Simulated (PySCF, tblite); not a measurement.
# C7H24N2O4Si2, a solvent cluster: infrared bands, interaction energy, NMR shifts and electronic excitations, part 3 of 4

tblite 0.8.0 and PySCF 2.14.0. Atoms count from 0, parts from 1.

### Step 5. Nuclear shieldings: PBE0/pcSseg-1

Job settings and geometry (Å):

```
{"job": {"kind": "nmr", "xc": "PBE0", "basis": "pcSseg-1"}, "charge": 0, "multiplicity": 1, "parts": [{"atoms": "0-14", "charge": 0, "multiplicity": 1}, {"atoms": "15-20", "charge": 0, "multiplicity": 1}, {"atoms": "21-26", "charge": 0, "multiplicity": 1}, {"atoms": "27-32", "charge": 0, "multiplicity": 1}, {"atoms": "33-38", "charge": 0, "multiplicity": 1}]}
N     -1.074239    -1.635483    -3.100131
C     -0.506284    -1.443554    -2.120835
Si     0.448063    -1.042566    -0.558980
C     -0.723302    -0.170229     0.654724
C      0.067250     0.928056     1.377253
Si     1.344746     1.687360     0.186974
N      1.503407     0.285676    -0.842266
H      1.077730    -2.291653    -0.119188
H     -1.549074     0.284513     0.105107
H     -1.171853    -0.855164     1.375648
H     -0.609598     1.673948     1.792561
H      0.594603     0.486275     2.226509
H      0.896650     2.837373    -0.590705
H      2.632601     1.942147     0.849432
H      2.262211     0.195574    -1.493686
C      2.034548    -1.278724    -4.151121
O      2.159588    -1.874776    -2.878369
H      1.010191    -1.355009    -4.526830
H      2.291374    -0.227336    -4.032324
H      2.720235    -1.736350    -4.871076
H      1.902764    -2.800028    -2.946447
C     -4.572421     1.466728    -1.411935
O     -3.190453     1.226488    -1.300724
H     -5.087010     0.614356    -1.864846
H     -4.956755     1.616516    -0.403086
H     -4.775123     2.360980    -2.009439
H     -2.827440     1.103388    -2.204375
C     -0.814722     1.640531    -3.629985
O     -2.033654     0.938986    -3.771467
H     -0.245744     1.619527    -4.564570
H     -1.065694     2.670353    -3.382413
H     -0.204957     1.221875    -2.824646
H     -1.838257    -0.011839    -3.838721
C     -2.326792     4.122185     0.443476
O     -1.686176     3.491662    -0.631134
H     -2.371994     3.476266     1.328369
H     -1.746627     5.011570     0.689356
H     -3.348104     4.428571     0.184355
H     -2.169902     2.667553    -0.832825
```

Method: GIAO PBE0/pcSseg-1 NMR shielding, non-relativistic, gas phase.

The program printed:

```text
coarse grid: 32200 points
cycle   1  E = -1269.0608613361  dE =  1.120e+00  |g| = 1.219e+00  |ddm| = 5.242e+00
cycle   2  E = -1268.7779799403  dE =  2.829e-01  |g| = 1.725e+00  |ddm| = 2.233e+00
cycle   3  E = -1269.3341578387  dE = -5.562e-01  |g| = 1.983e-01  |ddm| = 1.436e+00
cycle   4  E = -1269.3383995918  dE = -4.242e-03  |g| = 1.428e-01  |ddm| = 1.828e-01
cycle   5  E = -1269.3425666171  dE = -4.167e-03  |g| = 2.799e-02  |ddm| = 8.829e-02
cycle   6  E = -1269.3427249063  dE = -1.583e-04  |g| = 8.849e-03  |ddm| = 2.599e-02
cycle   7  E = -1269.3427401826  dE = -1.528e-05  |g| = 2.474e-03  |ddm| = 8.599e-03
cycle   8  E = -1269.3427414428  dE = -1.260e-06  |g| = 3.991e-04  |ddm| = 2.119e-03
final grid: 298056 points
cycle   9  E = -1269.4672373236  dE = -9.033e-05  |g| = 1.725e-02  |ddm| = 4.684e-02
cycle  10  E = -1269.4671896632  dE =  4.766e-05  |g| = 2.349e-02  |ddm| = 2.554e-02
cycle  11  E = -1269.4672958699  dE = -1.062e-04  |g| = 1.769e-03  |ddm| = 1.557e-02
cycle  12  E = -1269.4672965104  dE = -6.404e-07  |g| = 4.747e-04  |ddm| = 1.634e-03
cycle  13  E = -1269.4672965341  dE = -2.377e-08  |g| = 3.455e-04  |ddm| = 4.614e-04
cycle  14  E = -1269.4672965579  dE = -2.373e-08  |g| = 8.428e-05  |ddm| = 2.231e-04
cycle  15  E = -1269.4672965593  dE = -1.418e-09  |g| = 2.915e-05  |ddm| = 8.060e-05
cycle  16  E = -1269.4672965595  dE = -1.696e-10  |g| = 4.325e-06  |ddm| = 2.523e-05
converged SCF energy = -1269.4672965595

GIAO shielding tensors (ppm)
atom      isotropic    diamagn.    paramagn.     s11        s22        s33       span
  0 N      -53.433     346.002    -399.435   -226.358   -218.959    285.020    511.378
  1 C       48.411     272.415    -224.004    -70.103    -63.034    278.370    348.473
  2 Si     380.958     885.895    -504.937    318.523    382.814    441.538    123.014
  3 C      177.904     262.009     -84.105    165.070    179.998    188.645     23.576
  4 C      178.551     258.012     -79.461    164.723    177.781    193.148     28.425
  5 Si     370.440     884.670    -514.230    336.833    356.812    417.676     80.843
  6 N      243.830     331.388     -87.558    214.425    228.239    288.825     74.401
  7 H       26.797      32.655      -5.859     22.997     24.582     32.811      9.814
  8 H       29.396      40.505     -11.109     22.942     25.665     39.582     16.640
  9 H       30.671      36.280      -5.609     25.448     28.267     38.298     12.850
 10 H       30.351      35.781      -5.430     25.471     27.848     37.734     12.263
 11 H       30.767      34.694      -3.927     25.409     27.740     39.152     13.743
 12 H       26.387      34.371      -7.984     22.770     24.788     31.604      8.834
 13 H       26.828      31.455      -4.627     22.847     24.280     33.357     10.510
 14 H       31.356      35.853      -4.497     21.544     28.646     43.880     22.336
 15 C      134.640     239.758    -105.118    107.640    115.120    181.159     73.519
 16 O      314.487     397.195     -82.708    252.915    301.734    388.811    135.896
 17 H       27.380      29.878      -2.497     23.275     27.993     30.873      7.599
 18 H       28.315      30.361      -2.046     24.673     27.491     32.781      8.109
 19 H       27.828      24.172       3.656     22.867     25.868     34.749     11.883
 20 H       31.661      32.288      -0.628     23.228     27.866     43.888     20.660
 21 C      135.309     236.111    -100.802    106.523    114.543    184.861     78.338
 22 O      324.867     408.965     -84.098    286.810    312.411    375.380     88.570
 23 H       27.983      26.946       1.038     23.213     25.634     35.103     11.890
 24 H       28.103      28.695      -0.592     24.122     25.829     34.359     10.237
 25 H       28.000      25.246       2.754     23.720     25.399     34.880     11.161
 26 H       26.147      38.077     -11.930     11.881     19.148     47.412     35.531
 27 C      135.297     254.922    -119.626    108.754    117.308    179.828     71.074
 28 O      317.982     394.962     -76.980    263.621    305.779    384.546    120.925
 29 H       28.295      30.957      -2.662     24.642     26.066     34.176      9.535
 30 H       28.004      33.647      -5.643     25.091     26.931     31.988      6.897
 31 H       27.826      41.230     -13.404     24.640     25.391     33.447      8.807
 32 H       28.392      36.665      -8.273     18.788     23.209     43.178     24.390
 33 C      134.248     241.874    -107.626    104.759    115.269    182.716     77.957
 34 O      330.196     404.851     -74.655    282.875    315.171    392.543    109.669
 35 H       28.079      32.682      -4.603     23.312     27.463     33.462     10.151
 36 H       28.140      28.546      -0.406     24.591     25.361     34.468      9.877
 37 H       27.959      26.687       1.273     23.504     25.753     34.621     11.117
 38 H       27.473      40.804     -13.331     15.464     20.341     46.614     31.151

== part 1 alone, relaxed ==
coarse grid: 13592 points
cycle   1  E = -806.9925306238  dE =  7.140e-01  |g| = 6.066e-01  |ddm| = 3.633e+00
cycle   2  E = -806.8541880389  dE =  1.383e-01  |g| = 9.929e-01  |ddm| = 1.191e+00
cycle   3  E = -807.0697195389  dE = -2.155e-01  |g| = 2.030e-01  |ddm| = 7.697e-01
cycle   4  E = -807.0777148872  dE = -7.995e-03  |g| = 6.540e-02  |ddm| = 1.430e-01
cycle   5  E = -807.0786172410  dE = -9.024e-04  |g| = 1.687e-02  |ddm| = 6.069e-02
cycle   6  E = -807.0786810097  dE = -6.377e-05  |g| = 4.176e-03  |ddm| = 1.782e-02
cycle   7  E = -807.0786849880  dE = -3.978e-06  |g| = 1.140e-03  |ddm| = 4.504e-03
final grid: 122440 points
cycle   8  E = -807.1154818934  dE = -2.044e-05  |g| = 7.648e-03  |ddm| = 2.140e-02
cycle   9  E = -807.1154686093  dE =  1.328e-05  |g| = 1.072e-02  |ddm| = 1.487e-02
cycle  10  E = -807.1154955811  dE = -2.697e-05  |g| = 1.720e-03  |ddm| = 8.658e-03
cycle  11  E = -807.1154961713  dE = -5.903e-07  |g| = 5.485e-04  |ddm| = 1.185e-03
cycle  12  E = -807.1154962342  dE = -6.293e-08  |g| = 1.175e-04  |ddm| = 4.166e-04
cycle  13  E = -807.1154962370  dE = -2.707e-09  |g| = 4.244e-05  |ddm| = 1.206e-04
cycle  14  E = -807.1154962373  dE = -3.893e-10  |g| = 1.179e-05  |ddm| = 4.923e-05
converged SCF energy = -807.1154962373

GIAO shielding tensors (ppm)
atom      isotropic    diamagn.    paramagn.     s11        s22        s33       span
  0 N      -89.480     337.707    -427.187   -291.423   -269.479    292.463    583.886
  1 C       60.487     262.440    -201.953    -54.134    -53.880    289.473    343.607
  2 Si     382.922     879.485    -496.563    324.080    385.354    439.331    115.251
  3 C      176.206     253.865     -77.659    162.639    178.436    187.543     24.904
  4 C      179.480     252.607     -73.127    165.859    178.492    194.089     28.231
  5 Si     369.322     879.863    -510.542    329.502    358.911    419.552     90.050
  6 N      249.784     325.135     -75.351    221.989    235.925    291.437     69.447
  7 H       26.626      27.843      -1.218     22.946     24.164     32.767      9.822
  8 H       30.430      32.175      -1.745     25.423     28.349     37.518     12.095
  9 H       30.273      30.360      -0.087     24.752     28.114     37.953     13.200
 10 H       30.406      30.032       0.373     25.039     27.645     38.534     13.495
 11 H       30.679      30.977      -0.297     25.545     28.028     38.465     12.920
 12 H       26.688      29.221      -2.533     23.018     24.107     32.938      9.919
 13 H       26.719      28.601      -1.882     23.163     24.150     32.843      9.680
 14 H       31.615      30.965       0.650     22.398     27.955     44.491     22.093

== part 2 alone, relaxed ==
coarse grid: 4656 points
cycle   1  E = -115.4927094995  dE =  7.731e-02  |g| = 5.775e-01  |ddm| = 1.847e+00
cycle   2  E = -115.4433258759  dE =  4.938e-02  |g| = 7.919e-01  |ddm| = 8.380e-01
cycle   3  E = -115.5527080180  dE = -1.094e-01  |g| = 4.172e-02  |ddm| = 5.009e-01
cycle   4  E = -115.5529912615  dE = -2.832e-04  |g| = 1.662e-02  |ddm| = 3.014e-02
cycle   5  E = -115.5530529344  dE = -6.167e-05  |g| = 3.728e-03  |ddm| = 1.239e-02
cycle   6  E = -115.5530559046  dE = -2.970e-06  |g| = 2.016e-04  |ddm| = 2.295e-03
final grid: 43904 points
cycle   7  E = -115.5748125960  dE = -1.092e-05  |g| = 7.034e-03  |ddm| = 1.040e-02
cycle   8  E = -115.5748064265  dE =  6.170e-06  |g| = 9.181e-03  |ddm| = 8.016e-03
cycle   9  E = -115.5748221021  dE = -1.568e-05  |g| = 6.495e-04  |ddm| = 4.592e-03
cycle  10  E = -115.5748221852  dE = -8.309e-08  |g| = 7.674e-05  |ddm| = 4.591e-04
cycle  11  E = -115.5748221864  dE = -1.229e-09  |g| = 9.322e-06  |ddm| = 5.424e-05
cycle  12  E = -115.5748221865  dE = -1.751e-11  |g| = 1.514e-06  |ddm| = 8.631e-06
converged SCF energy = -115.5748221865

GIAO shielding tensors (ppm)
atom      isotropic    diamagn.    paramagn.     s11        s22        s33       span
  0 C      132.538     243.784    -111.246    103.488    111.721    182.404     78.916
  1 O      331.702     386.788     -55.087    284.553    310.197    400.355    115.802
  2 H       27.913      29.285      -1.372     23.985     26.111     33.643      9.659
  3 H       27.967      28.688      -0.722     24.819     25.914     33.167      8.348
  4 H       27.915      29.286      -1.371     23.996     26.111     33.640      9.644
  5 H       32.028      31.538       0.490     22.704     29.240     44.140     21.437
```

Run time: 4.3 min. Hardware: 1 thread of Arm Neoverse V1, shared host; peak memory 2.7 GiB.

Shifts follow as δ = σ(reference) − σ, with reference shieldings (ppm) from runs at the same level and on the same kind of geometry: $^{1}$H TMS 31.72, $^{13}$C TMS 186.9, $^{29}$Si TMS 349.2, $^{15}$N NH3 267.7, $^{17}$O H2O 336.1. The references are single molecules in the gas phase, so shifts against H2O, NH3, PH3, H3PO4 or CFCl3 are not on the usual liquid scales and can be off by tens of ppm.

```csv
atoms,environment,σ (ppm),δ (ppm)
C1,"carbon bonded to N, Si",48.4,138.5
C33,"carbon bonded to O, 3 H",134.2,52.7
C15,"carbon bonded to O, 3 H",134.6,52.3
C27,"carbon bonded to O, 3 H",135.3,51.6
C21,"carbon bonded to O, 3 H",135.3,51.6
C3,"carbon bonded to C, Si, 2 H",177.9,9.0
C4,"carbon bonded to C, Si, 2 H",178.6,8.4
H26,hydrogen on an oxygen bonded to C,26.15,5.57
H12,"hydrogen on a silicon bonded to C, N",26.39,5.33
H7,"hydrogen on a silicon bonded to 2 C, N",26.80,4.92
H13,"hydrogen on a silicon bonded to C, N",26.83,4.89
H17,hydrogen on a carbon bonded to O,27.38,4.34
H38,hydrogen on an oxygen bonded to C,27.47,4.24
H31,hydrogen on a carbon bonded to O,27.83,3.89
H19,hydrogen on a carbon bonded to O,27.83,3.89
H37,hydrogen on a carbon bonded to O,27.96,3.76
H23,hydrogen on a carbon bonded to O,27.98,3.73
H25,hydrogen on a carbon bonded to O,28.00,3.72
H30,hydrogen on a carbon bonded to O,28.00,3.71
H35,hydrogen on a carbon bonded to O,28.08,3.64
H24,hydrogen on a carbon bonded to O,28.10,3.61
H36,hydrogen on a carbon bonded to O,28.14,3.58
H29,hydrogen on a carbon bonded to O,28.29,3.42
H18,hydrogen on a carbon bonded to O,28.32,3.40
H32,hydrogen on an oxygen bonded to C,28.39,3.33
H8,"hydrogen on a carbon bonded to C, Si",29.40,2.32
H10,"hydrogen on a carbon bonded to C, Si",30.35,1.37
H9,"hydrogen on a carbon bonded to C, Si",30.67,1.05
H11,"hydrogen on a carbon bonded to C, Si",30.77,0.95
H14,hydrogen on a nitrogen bonded to 2 Si,31.36,0.36
H20,hydrogen on an oxygen bonded to C,31.66,0.06
N0,nitrogen bonded to C,-53.4,321.2
N6,"nitrogen bonded to 2 Si, H",243.8,23.9
Si5,"silicon bonded to C, N, 2 H",370.4,-21.3
Si2,"silicon bonded to 2 C, N, H",381.0,-31.8
O16,"oxygen bonded to C, H",314.5,21.6
O28,"oxygen bonded to C, H",318.0,18.1
O22,"oxygen bonded to C, H",324.9,11.2
O34,"oxygen bonded to C, H",330.2,5.9
```

Charges from the same density, by scheme (e):

```csv
atoms,Mulliken,IAO,Hirshfeld,ESP fit
N0,-0.33,-0.25,-0.18,-0.43
C1,-0.15,-0.12,0.01,0.22
Si2,1.05,1.01,0.42,0.25
C3,-0.59,-0.54,-0.16,0.20
C4,-0.56,-0.53,-0.16,-0.26
Si5,0.75,0.88,0.37,0.64
N6,-0.86,-0.93,-0.32,-0.74
C15,-0.06,-0.20,-0.04,0.00
O16,-0.48,-0.54,-0.19,-0.61
C21,-0.04,-0.20,-0.04,-0.30
O22,-0.55,-0.55,-0.18,-0.34
C27,-0.09,-0.20,-0.04,0.32
O28,-0.51,-0.53,-0.19,-0.64
C33,-0.05,-0.19,-0.05,-0.17
O34,-0.51,-0.58,-0.24,-0.54
```

Mayer bond orders: N0–C1 2.81, C1–Si2 0.74, Si2–C3 0.94, C3–C4 1.03, C4–Si5 0.91, Si5–N6 0.91, N6–Si2 0.98, C15–O16 0.93, C21–O22 0.94, C27–O28 0.91, C33–O34 0.99.

Ring of atoms Si2, C3, C4, Si5, N6: NICS(0) -5.7, NICS(1) -3.3, NICS(1)zz -3.0 ppm (means of both faces).

What binding changes (parts relaxed alone, same level, their own basis):

```csv
atom,σ alone (ppm),σ in the cluster,shift on binding (ppm)
N0,-89.48,-53.43,-36.05
O16,331.70,314.49,+17.22
O28,331.70,317.98,+13.72
C1,60.49,48.41,+12.08
O22,331.70,324.87,+6.83
H26,32.03,26.15,+5.88
H38,32.03,27.47,+4.56
H32,32.03,28.39,+3.64
H8,30.43,29.40,+1.03
```

(Continued in part 4 of 4.)
